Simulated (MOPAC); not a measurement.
**GeHCl3 (SMILES [Cl][GeH]([Cl])[Cl]): PM3 (COSMO acetonitrile)**

What is the adiabatic ionisation energy of GeHCl3 at PM3 (COSMO acetonitrile)? 

The calculation is run with MOPAC 23.2.5.

7 further runs of the same task are left out: 4 that didn't finish, 3 set aside as unsound or not needed.

### Step 1. The structure to begin with

GeHCl3 has 5 atoms, charge 0, and is taken as a singlet. SMILES: `[Cl][GeH]([Cl])[Cl]`. Geometry: relaxed at PBE0-D4/def2-TZVP. The run starts from this shape.

Bond lengths: Cl1–Ge2 2.126 Å, Ge2–Cl3 2.126 Å, Ge2–Cl4 2.126 Å, Ge2–H5 1.525 Å. Angles: Cl1–Ge2–Cl3 108.5°, Cl1–Ge2–Cl4 108.5°, Cl3–Ge2–Cl4 108.5°, Cl1–Ge2–H5 110.4°, Cl3–Ge2–H5 110.5°, Cl4–Ge2–H5 110.5°.

### Step 2. A structure relaxation at PM3 (COSMO acetonitrile)

The input, mol.sdf:

```

     RDKit          3D

  5  4  0  0  0  0  0  0  0  0999 V2000
   -1.1777   -0.0128    1.7007 Cl  0  0  0  0  0  0  0  0  0  0  0  0
    0.1024    0.0906    0.0062 Ge  0  0  0  0  0  4  0  0  0  0  0  0
    1.1179   -1.7676   -0.1853 Cl  0  0  0  0  0  0  0  0  0  0  0  0
   -1.0951    0.3856   -1.7258 Cl  0  0  0  0  0  0  0  0  0  0  0  0
    1.1026    1.2307    0.1630 H   0  0  0  0  0  0  0  0  0  0  0  0
  2  1  1  0
  3  2  1  0
  4  2  1  0
  5  2  1  0
M  END
$$$$
```

The input, run.mop:

```
PM3 EPS=35.7 CYCLES=200 AUX(PRECISION=9) THREADS=1


Cl -1.17770 1 -0.01280 1  1.70070 1
Ge  0.10240 1  0.09060 1  0.00620 1
Cl  1.11790 1 -1.76760 1 -0.18530 1
Cl -1.09510 1  0.38560 1 -1.72580 1
H   1.10260 1  1.23070 1  0.16300 1
```

The run is started by

```sh
obabel mol.sdf -omop -xk "PM3 EPS=35.7 CYCLES=200 AUX(PRECISION=9) THREADS=1" -O run.mop
mopac run.mop
```

run.out:

```text
MOPAC v23.2.5
PM3 CALCULATION RESULTS
[...]
           Empirical Formula: H Cl3 Ge  =     5 atoms
      MOLECULAR POINT GROUP   :   C3v
[...]
 CYCLE:     1 TIME:   0.008 TIME LEFT:  2.00D  GRAD.:    24.544 HEAT: -90.30495
[...]
 CYCLE:     8 TIME:   0.004 TIME LEFT:  2.00D  GRAD.:     0.830 HEAT: -91.19167
[...]
     SCF FIELD WAS ACHIEVED
[...]
          FINAL HEAT OF FORMATION =        -91.19167 KCAL/MOL =    -381.54593 KJ/MOL
          VAN DER WAALS AREA      =        134.13 SQUARE ANGSTROMS
          DIELECTRIC ENERGY       =         -0.25146 EV
          COSMO AREA              =        134.13 SQUARE ANGSTROMS
          COSMO VOLUME            =        127.13 CUBIC ANGSTROMS
          GRADIENT NORM           =          0.82988          =       0.37113 PER ATOM
          IONIZATION POTENTIAL    =         10.818241 EV
          HOMO LUMO ENERGIES (EV) =        -10.818 -1.389
          NO. OF FILLED LEVELS    =         13
          MOLECULAR WEIGHT        =        179.9569         POINT GROUP:  C3v
[...]
                             CARTESIAN COORDINATES
   1   Cl       -1.201925097    -0.034873739     1.708392918
   2   Ge        0.143820206     0.138284752     0.013160089
   3   Cl        1.103685222    -1.799869207    -0.190259502
   4   Cl       -1.118671537     0.364972474    -1.739753664
   5    H        1.118867654     1.270661840     0.170478802
           Empirical Formula: H Cl3 Ge  =     5 atoms
      MOLECULAR POINT GROUP   :   C3v
[...]
              NET ATOMIC CHARGES AND DIPOLE CONTRIBUTIONS
  ATOM NO.   TYPE          CHARGE      No. of ELECS.   s-Pop       p-Pop
    1         Cl          -0.258584        7.2586     1.97759     5.28100
    2         Ge           0.772636        3.2274     0.88050     2.34686
    3         Cl          -0.257219        7.2572     1.97765     5.27957
    4         Cl          -0.258478        7.2585     1.97762     5.28085
    5          H           0.001645        0.9984     0.99835
 DIPOLE           X         Y         Z       TOTAL
 POINT-CHG.     2.061     2.337     0.323     3.133
 HYBRID         0.027     0.032     0.001     0.042
 SUM            2.087     2.369     0.325     3.174
[...]
 * JOB ENDED NORMALLY *
[...]
```

Run time: 0.08 s. Hardware: 1 thread of Arm Neoverse N1, shared host.

Step by step:

```
step  energy from the first frame kept (eV)  largest force (eV/Å)
   0                                 0.0000                0.7880
   1                                -0.0295                0.1599
   2                                -0.0316                0.1332
   3                                -0.0343                0.0713
   4                                -0.0358                0.0936
   5                                -0.0368                0.0897
   6                                -0.0386                0.0419
   7                                -0.0385                0.0215
```

After the run. Bond lengths: Cl1–Ge2 2.171 Å, Ge2–Cl3 2.172 Å, Ge2–Cl4 2.172 Å, Ge2–H5 1.503 Å. Angles: Cl1–Ge2–Cl3 106.0°, Cl1–Ge2–Cl4 106.1°, Cl3–Ge2–Cl4 105.9°, Cl1–Ge2–H5 112.4°, Cl3–Ge2–H5 113.3°, Cl4–Ge2–H5 112.5°.

### Step 3. The doublet cation, same level

mol.sdf is that of step 2.

The input, calc.mop:

```
CHARGE=1 EPS=35.7 DOUBLET CYCLES=200 PM3 AUX(PRECISION=6) THREADS=1


Cl -1.17770 1 -0.01280 1  1.70070 1
Ge  0.10240 1  0.09060 1  0.00620 1
Cl  1.11790 1 -1.76760 1 -0.18530 1
Cl -1.09510 1  0.38560 1 -1.72580 1
H   1.10260 1  1.23070 1  0.16300 1
```

The run is started by

```sh
obabel mol.sdf -omop -xk "CHARGE=1 EPS=35.7 DOUBLET CYCLES=200 PM3 AUX(PRECISION=6) THREADS=1" -O calc.mop
mopac calc.mop
```

calc.out:

```text
MOPAC v23.2.5
PM3 CALCULATION RESULTS
[...]
           Empirical Formula: H Cl3 Ge  =     5 atoms
      MOLECULAR POINT GROUP   :   C3v
[...]
 CYCLE:     1 TIME:   0.012 TIME LEFT:  2.00D  GRAD.:    37.896 HEAT:  101.6251
[...]
 CYCLE:     9 TIME:   0.004 TIME LEFT:  2.00D  GRAD.:     0.706 HEAT:  96.72322
[...]
     SCF FIELD WAS ACHIEVED
[...]
          FINAL HEAT OF FORMATION =         96.72320 KCAL/MOL =     404.68985 KJ/MOL
          VAN DER WAALS AREA      =        131.66 SQUARE ANGSTROMS
          DIELECTRIC ENERGY       =         -2.83788 EV
          COSMO AREA              =        131.66 SQUARE ANGSTROMS
          COSMO VOLUME            =        122.41 CUBIC ANGSTROMS
          GRADIENT NORM           =          0.70591          =       0.31569 PER ATOM
          IONIZATION POTENTIAL    =         11.359689 EV
          ALPHA SOMO LUMO (EV)    =        -11.505 -2.269
          BETA  SOMO LUMO (EV)    =        -11.360 -4.941
          NO. OF ALPHA ELECTRONS  =         13
          NO. OF BETA  ELECTRONS  =         12
          MOLECULAR WEIGHT        =        179.9569         POINT GROUP:  C3v
[...]
                             CARTESIAN COORDINATES
   1   Cl       -1.111842903     0.102925280     1.761404776
   2   Ge       -0.082807707    -0.119148269    -0.023229111
   3   Cl        1.259618037    -1.692153893    -0.170006476
   4   Cl       -1.025977384     0.517822591    -1.753392112
   5    H        1.033313041     1.092728182     0.125660362
           Empirical Formula: H Cl3 Ge  =     5 atoms
      MOLECULAR POINT GROUP   :   C3v
[...]
              NET ATOMIC CHARGES AND DIPOLE CONTRIBUTIONS
  ATOM NO.   TYPE          CHARGE      No. of ELECS.   s-Pop       p-Pop
    1         Cl          -0.035680        7.0357     1.97438     5.06130
    2         Ge           0.959874        3.0401     0.91171     2.12841
    3         Cl          -0.018490        7.0185     1.97456     5.04393
    4         Cl          -0.025808        7.0258     1.97438     5.05143
    5          H           0.120104        0.8799     0.87990
 DIPOLE           X         Y         Z       TOTAL
 POINT-CHG.     1.384     1.365     0.091     1.946
 HYBRID         0.140     0.167     0.024     0.220
 SUM            1.524     1.532     0.115     2.164
[...]
                    (S**2)  =    0.786733
[...]
 * JOB ENDED NORMALLY *
[...]
```

It took 0.1 s on 1 thread of Arm Neoverse N1, shared host.

Step by step:

```csv
step,energy from the first frame kept (eV),largest force (eV/Å)
0,0.0000,1.4400
1,-0.0654,0.8672
2,-0.1113,0.4172
3,-0.1250,0.5425
4,-0.1843,0.6148
5,-0.2074,0.4290
6,-0.2086,0.2032
7,-0.2129,0.0571
8,-0.2126,0.0183
```

After the run. Bond lengths: Cl1–Ge2 2.072 Å, Ge2–Cl3 2.073 Å, Ge2–Cl4 2.071 Å, Ge2–H5 1.654 Å. Angles: Cl1–Ge2–Cl3 117.6°, Cl1–Ge2–Cl4 117.4°, Cl3–Ge2–Cl4 118.0°, Cl1–Ge2–H5 100.3°, Cl3–Ge2–H5 97.2°, Cl4–Ge2–H5 99.0°.

### Step 4. Summary of results

Level: PM3 (COSMO acetonitrile).

| quantity | value |
| --- | --- |
| singlet GeHCl3: dipole moment | 3.17 D |
| singlet GeHCl3: HOMO energy | -10.82 eV |
| singlet GeHCl3: LUMO energy | -1.39 eV |
| singlet GeHCl3: HOMO–LUMO gap | 9.43 eV |
| singlet GeHCl3: heat of formation | -91.2 kcal/mol |
| doublet cation: HOMO energy (over α and β) | -11.36 eV |
| doublet cation: LUMO energy (over α and β) | -4.94 eV |
| doublet cation: heat of formation | 96.7 kcal/mol |
| doublet cation: ⟨S²⟩ | 0.787 |
| adiabatic ionisation energy (to the doublet cation, no zero-point term) | 8.149 eV |

In words: The adiabatic ionisation energy (to the doublet cation, no zero-point term) is 8.15 eV (188 kcal/mol). The optimisation (singlet GeHCl3) took 7 steps and changed the energy by -0.038 eV. The optimisation (doublet cation) took 8 steps and changed the energy by -0.213 eV.
